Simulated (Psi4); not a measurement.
# SnCl2F2 (SMILES [F][Sn]([F])([Cl])[Cl]): HSE06/def2-SVP (core potential), part 2 of 2

Psi4 1.11.

## Step 3: The doublet cation: a single-point energy at UHSE06/def2-SVP (core potential)

File cl2f2sn.xyz:

```xyz
5
Cl2F2Sn
F     -0.136000    -0.318500     1.871500
Sn     0.031600    -0.036600     0.013600
F      1.509000    -1.080200    -0.523100
Cl    -1.837700    -0.793000    -1.030000
Cl     0.483000     2.154700    -0.373400
```

File run_ase.py:

```python
import numpy as np
from ase.calculators.psi4 import Psi4
from ase.io import read

mol = read('cl2f2sn.xyz')
calc = Psi4(atoms=mol, method='hse06', basis='def2-SVP', memory='2200MB', num_threads=1, charge=1, multiplicity=2, label='psi4-calc', reference='uks')
calc.psi4.set_options({'puream': True, 'e_convergence': 1e-09, 'd_convergence': 1e-08, 'scf_type': 'pk', 'dft_radial_points': 99, 'dft_spherical_points': 590, 'maxiter': 100})
mol.calc = calc

print(f'energy: {mol.get_potential_energy():.6f} eV')
```

Command:

```sh
$ python run_ase.py
```

psi4-calc.dat:

```text
=> Loading Basis Set <=

    Name: DEF2-SVP
    Role: ORBITAL
    Keyword: BASIS

    !!!  WARNING: ECP capability is in beta. Please check occupations closely.  !!!

         ---------------------------------------------------------
                                   SCF
                              UKS Reference
                        1 Threads,   2098 MiB Core
         ---------------------------------------------------------

  ==> Geometry <==

    Molecular point group: c1
    Full point group: C1

    Geometry (in Angstrom), charge = 1, multiplicity = 2:

       Center              X                  Y                   Z               Mass
    ------------   -----------------  -----------------  -----------------  -----------------
         F           -0.059196804591    -0.391603229813     1.967301816876    18.998403162730
         SN           0.108403195409    -0.109703229813     0.109401816876   119.902201630000
         F            1.585803195409    -1.153303229813    -0.427298183124    18.998403162730
         CL          -1.760896804591    -0.866103229813    -0.934198183124    34.968852682000
         CL           0.559803195409     2.081596770187    -0.277598183124    34.968852682000

  Running in c1 symmetry.

  Rotational constants: A =      0.07203  B =      0.04968  C =      0.04194 [cm^-1]
  Rotational constants: A =   2159.35184  B =   1489.43231  C =   1257.22390 [MHz]
  Nuclear repulsion =  435.160608896010217

  Charge       = 1
  Multiplicity = 2
  Electrons    = 73
  Nalpha       = 37
  Nbeta        = 36

  ==> Algorithm <==

  SCF Algorithm Type is PK.
  DIIS enabled.
  MOM disabled.
  Fractional occupation disabled.
  Guess Type is SAD.
  Energy threshold   = 1.00e-09
  Density threshold  = 1.00e-08
  Integral threshold = 1.00e-12

  ==> Primary Basis <==

  Basis Set: DEF2-SVP
    Blend: DEF2-SVP
    Number of shells: 38
    Number of basis functions: 90
    Number of Cartesian functions: 96
    Spherical Harmonics?: true
    Max angular momentum: 2

  Core potential: DEF2-SVP
    Number of shells: 4
    Number of ECP primitives: 18
    Number of ECP core electrons: 28
    Max angular momentum: 3

  ==> DFT Potential <==

   => LibXC <=

    Version 7.1.2

   => Composite Functional: HSE06 <=

    HSE06 Hyb-GGA Exchange-Correlation Functional

    Deriv               =              1
    GGA                 =           TRUE
    Meta                =          FALSE

    Exchange Hybrid     =           TRUE
    MP2 Hybrid          =          FALSE

   => Exchange Functionals <=

    1.0000   short-range part of the PBE (default w=0 gives PBEh) [omega = 0.1100]
    -0.2500   short-range part of the PBE (default w=0 gives PBEh) [omega = 0.1100]

   => Exact (HF) Exchange <=

    -0.2500            HF,LR [omega = 0.1100]
    0.2500               HF

   => Correlation Functionals <=

    1.0000   Perdew, Burke & Ernzerhof

   => LibXC Density Thresholds  <==

    XC_HYB_GGA_XC_HSE06:  1.00E-15

   => Molecular Quadrature <=

    Radial Scheme          =       TREUTLER
    Pruning Scheme         =           NONE
    Nuclear Scheme         =       TREUTLER

    Blocking Scheme        =         OCTREE
    BS radius alpha        =              1
    Pruning alpha          =              1
    Radial Points          =             99
    Spherical Points       =            590
    Total Points           =         275602
    Total Blocks           =           2114
    Max Points             =            255
    Max Functions          =             83
    Weights Tolerance      =       1.00E-15

  ==> Integral Setup <==

  Using in-core PK algorithm.
   Calculation information:
      Number of atoms:                   5
      Number of AO shells:              38
      Number of primitives:             83
      Number of atomic orbitals:        96
      Number of basis functions:        90

      Integral cutoff                 1.00e-12
      Number of threads:                 1

  Performing in-core PK
  Using 25159680 doubles for integral storage.
  We computed 208082 shell quartets total.
  Whereas there are 274911 unique shell quartets.

  Computing range-separated integrals for PK
  We computed 208082 wK shell quartets total.
  Whereas there are 274911 wK unique shell quartets.

  ==> DiskJK: Disk-Based J/K Matrices <==

    J tasked:                  Yes
    K tasked:                  Yes
    wK tasked:                 Yes
    Omega:               1.100E-01
    Memory [MiB]:             1099
    Schwarz Cutoff:          1E-12

  Cached 100.0% of DFT collocation blocks in 0.463 [GiB].

  Minimum eigenvalue in the overlap matrix is 2.6999072866E-02.
  Reciprocal condition number of the overlap matrix is 7.9775865773E-03.
    Using symmetric orthogonalization.

  ==> Pre-Iterations <==

  SCF Guess: Superposition of Atomic Densities via on-the-fly atomic UHF (no occupation information).

   -------------------------
    Irrep   Nso     Nmo
   -------------------------
     A         90      90
   -------------------------
    Total      90      90
   -------------------------

  ==> Iterations <==

                        Total Energy        Delta E     RMS |[F,P]|

   @UKS iter SAD: -1332.12990288139918   -1.33213e+03   0.00000e+00
   @UKS iter   1: -1333.03064441952529   -9.00742e-01   6.67469e-03 ADIIS/DIIS
   @UKS iter   2: -1331.54193727581219    1.48871e+00   2.12192e-02 ADIIS/DIIS
   @UKS iter   3: -1333.14953986630917   -1.60760e+00   2.51081e-03 ADIIS/DIIS
   @UKS iter   4: -1333.08473569772514    6.48042e-02   3.73189e-03 ADIIS/DIIS
   @UKS iter   5: -1333.13137203854967   -4.66363e-02   2.56430e-03 ADIIS/DIIS
   @UKS iter   6: -1333.17616986611347   -4.47978e-02   4.54573e-04 ADIIS/DIIS
   @UKS iter   7: -1333.17726007731744   -1.09021e-03   1.35886e-04 ADIIS/DIIS
   @UKS iter   8: -1333.17732494755114   -6.48702e-05   6.96571e-05 DIIS
   @UKS iter   9: -1333.17735413720857   -2.91897e-05   4.19039e-05 DIIS
   @UKS iter  10: -1333.17737137655149   -1.72393e-05   1.52326e-05 DIIS
   @UKS iter  11: -1333.17737820648267   -6.82993e-06   8.72815e-06 DIIS
   @UKS iter  12: -1333.17738187460282   -3.66812e-06   8.23601e-06 DIIS
   @UKS iter  13: -1333.17738825833908   -6.38374e-06   5.13608e-06 DIIS
   @UKS iter  14: -1333.17739612788159   -7.86954e-06   6.23823e-06 DIIS
   @UKS iter  15: -1333.17740107208579   -4.94420e-06   3.37327e-06 DIIS
   @UKS iter  16: -1333.17740824825978   -7.17617e-06   3.11577e-06 DIIS
   @UKS iter  17: -1333.17740879721214   -5.48952e-07   1.71863e-06 DIIS
   @UKS iter  18: -1333.17740885637977   -5.91676e-08   1.13233e-06 DIIS
   @UKS iter  19: -1333.17740900853937   -1.52160e-07   5.50630e-07 DIIS
   @UKS iter  20: -1333.17740901633215   -7.79278e-09   4.20505e-07 DIIS
   @UKS iter  21: -1333.17740903239155   -1.60594e-08   2.06991e-07 DIIS
   @UKS iter  22: -1333.17740904107200   -8.68044e-09   3.78873e-07 DIIS
   @UKS iter  23: -1333.17740905104370   -9.97170e-09   2.43821e-07 DIIS
   @UKS iter  24: -1333.17740905207529   -1.03159e-09   4.05178e-08 DIIS
   @UKS iter  25: -1333.17740905209121   -1.59162e-11   1.85452e-08 DIIS
   @UKS iter  26: -1333.17740905208348    7.73070e-12   4.01272e-09 DIIS
  Energy and wave function converged.

  ==> Post-Iterations <==

   Electrons on quadrature grid:
      Nalpha   =   37.0000086397 ; deviation = 8.640e-06
      Nbeta    =   36.0000086371 ; deviation = 8.637e-06
      Ntotal   =   73.0000172768 ; deviation = 1.728e-05

   @Spin Contamination Metric:   6.911155794E-03
   @S^2 Expected:                7.500000000E-01
   @S^2 Observed:                7.569111558E-01
   @S   Expected:                5.000000000E-01
   @S   Observed:                5.000000000E-01

    Orbital Energies [Eh]
    ---------------------

    Alpha Occupied:

       1A   -101.992528     2A   -101.992496     3A    -24.950052
       4A    -24.950031     5A     -9.835720     6A     -9.835700
       7A     -7.576173     8A     -7.576156     9A     -7.569583
      10A     -7.569571    11A     -7.562439    12A     -7.562423
      13A     -5.455930    14A     -3.792538    15A     -3.789687
      16A     -3.787293    17A     -1.408131    18A     -1.395060
      19A     -1.365082    20A     -1.353403    21A     -1.352836
      22A     -1.319465    23A     -1.286581    24A     -1.134767
      25A     -1.121627    26A     -0.781096    27A     -0.681605
      28A     -0.675507    29A     -0.655971    30A     -0.641149
      31A     -0.635741    32A     -0.615787    33A     -0.608324
      34A     -0.606079    35A     -0.604832    36A     -0.599951
      37A     -0.596419

    Alpha Virtual:

      38A     -0.358108    39A     -0.216574    40A     -0.208130
      41A     -0.191435    42A     -0.091957    43A     -0.026326
      44A      0.037276    45A      0.042880    46A      0.080954
      47A      0.104985    48A      0.181759    49A      0.220220
      50A      0.264811    51A      0.331731    52A      0.371619
      53A      0.439841    54A      0.451861    55A      0.454656
      56A      0.465734    57A      0.469851    58A      0.505692
      59A      0.522540    60A      0.525861    61A      0.585563
      62A      0.602932    63A      0.644490    64A      0.681593
      65A      0.690127    66A      0.750364    67A      0.944400
      68A      0.959726    69A      0.994495    70A      1.062394
      71A      1.074249    72A      1.089247    73A      1.163443
      74A      1.180116    75A      1.471909    76A      1.502965
      77A      2.854234    78A      2.876152    79A      2.877125
      80A      2.881368    81A      2.887373    82A      2.911393
      83A      2.913657    84A      2.945048    85A      3.003597
      86A      3.010397    87A     14.912657    88A     14.971598
      89A     14.980121    90A     51.629682

    Beta Occupied:

       1A   -101.988807     2A   -101.988774     3A    -24.949873
       4A    -24.949851     5A     -9.832100     6A     -9.832078
       7A     -7.568297     8A     -7.568282     9A     -7.562836
      10A     -7.562824    11A     -7.560371    12A     -7.560356
      13A     -5.456114    14A     -3.792691    15A     -3.789946
      16A     -3.787381    17A     -1.408084    18A     -1.394917
      19A     -1.364588    20A     -1.353583    21A     -1.353246
      22A     -1.318935    23A     -1.286436    24A     -1.108786
      25A     -1.093311    26A     -0.776119    27A     -0.674550
      28A     -0.659947    29A     -0.654629    30A     -0.609090
      31A     -0.605813    32A     -0.602500    33A     -0.602408
      34A     -0.595395    35A     -0.595223    36A     -0.578205

    Beta Virtual:

      37A     -0.551577    38A     -0.352816    39A     -0.216881
      40A     -0.202416    41A     -0.187230    42A     -0.089864
      43A     -0.021658    44A      0.038025    45A      0.042631
      46A      0.081614    47A      0.111027    48A      0.191006
      49A      0.223099    50A      0.268641    51A      0.342570
      52A      0.380727    53A      0.477705    54A      0.481184
      55A      0.484543    56A      0.488749    57A      0.493490
      58A      0.530717    59A      0.533198    60A      0.538669
      61A      0.593695    62A      0.620691    63A      0.667419
      64A      0.686027    65A      0.695230    66A      0.773592
      67A      0.953892    68A      0.966925    69A      0.994477
      70A      1.062881    71A      1.075232    72A      1.089351
      73A      1.164578    74A      1.183063    75A      1.472037
      76A      1.503094    77A      2.854142    78A      2.876881
      79A      2.877686    80A      2.882128    81A      2.887801
      82A      2.912109    83A      2.914164    84A      2.944865
      85A      3.003920    86A      3.010269    87A     14.912658
      88A     14.971119    89A     14.979952    90A     51.629566

    Final Occupation by Irrep:
              A
    DOCC [    36 ]
    SOCC [     1 ]
    NA   [    37 ]
    NB   [    36 ]

  @UKS Final Energy: -1333.17740905208348

   => Energetics <=

    Nuclear Repulsion Energy =            435.1606088960102170
    One-Electron Energy =               -2775.1217422380864264
    Two-Electron Energy =                1079.7090772219069095
    DFT Exchange-Correlation Energy =     -72.9253529319141336
    Empirical Dispersion Energy =           0.0000000000000000
    VV10 Nonlocal Energy =                  0.0000000000000000
    Total Energy =                      -1333.1774090520834761

  UHF NO Occupations:
  HONO-2 :   35  A 1.9997181
  HONO-1 :   36  A 1.9972112
  HONO-0 :   37  A 1.0000000
  LUNO+0 :   38  A 0.0027888
  LUNO+1 :   39  A 0.0002819
  LUNO+2 :   40  A 0.0002663
  LUNO+3 :   41  A 0.0000511

Computation Completed

Properties will be evaluated at   0.000000,   0.000000,   0.000000 [a0]

Properties computed using the SCF density matrix

 Multipole Moments:

 ------------------------------------------------------------------------------------
     Multipole            Electronic (a.u.)      Nuclear  (a.u.)        Total (a.u.)
 ------------------------------------------------------------------------------------

 L = 1.  Multiply by 2.5417464519 to convert [e a0] to [Debye]
 Dipole X            :          7.0986881           -8.1149820           -1.0162939
 Dipole Y            :         -7.1840317            8.2122981            1.0282663
 Dipole Z            :          7.1644117           -8.1894410           -1.0250293
 Magnitude           :                                                    1.7722500

 ------------------------------------------------------------------------------------

	total time  =         41 seconds =       0.68 minutes
```

Standard output:

```text
energy: -36277.605117 eV
```

It took 43 s on 1 thread of Intel Xeon 6975P-C (Granite Rapids), shared host; peak memory 0.9 GiB.

## Step 4: Outcome

This closing draws on all 2 parts.

Level: HSE06/def2-SVP (core potential).

```
                                          quantity           value
                     singlet SnCl2F2: total energy  -1333.63143 Eh
                    singlet SnCl2F2: dipole moment          1.44 D
                      singlet SnCl2F2: HOMO energy        -9.67 eV
                      singlet SnCl2F2: LUMO energy        -3.56 eV
                    singlet SnCl2F2: HOMO–LUMO gap         6.12 eV
         singlet SnCl2F2: largest force on an atom      0.792 eV/Å
                      doublet cation: total energy  -1333.17741 Eh
doublet cation: HOMO energy (highest over α and β)       -15.73 eV
 doublet cation: LUMO energy (lowest over α and β)       -15.01 eV
                              doublet cation: ⟨S²⟩           0.757
vertical ionisation energy (to the doublet cation)       12.355 eV
```

What this shows: Removing an electron at fixed nuclei costs 12.35 eV (285 kcal/mol). The largest force (singlet SnCl2F2) is 0.79 eV/Å: the shape isn't a stationary point for this species at this level. −ε(HOMO) before ionisation, 9.67 eV, is 2.68 eV below this ionisation energy.
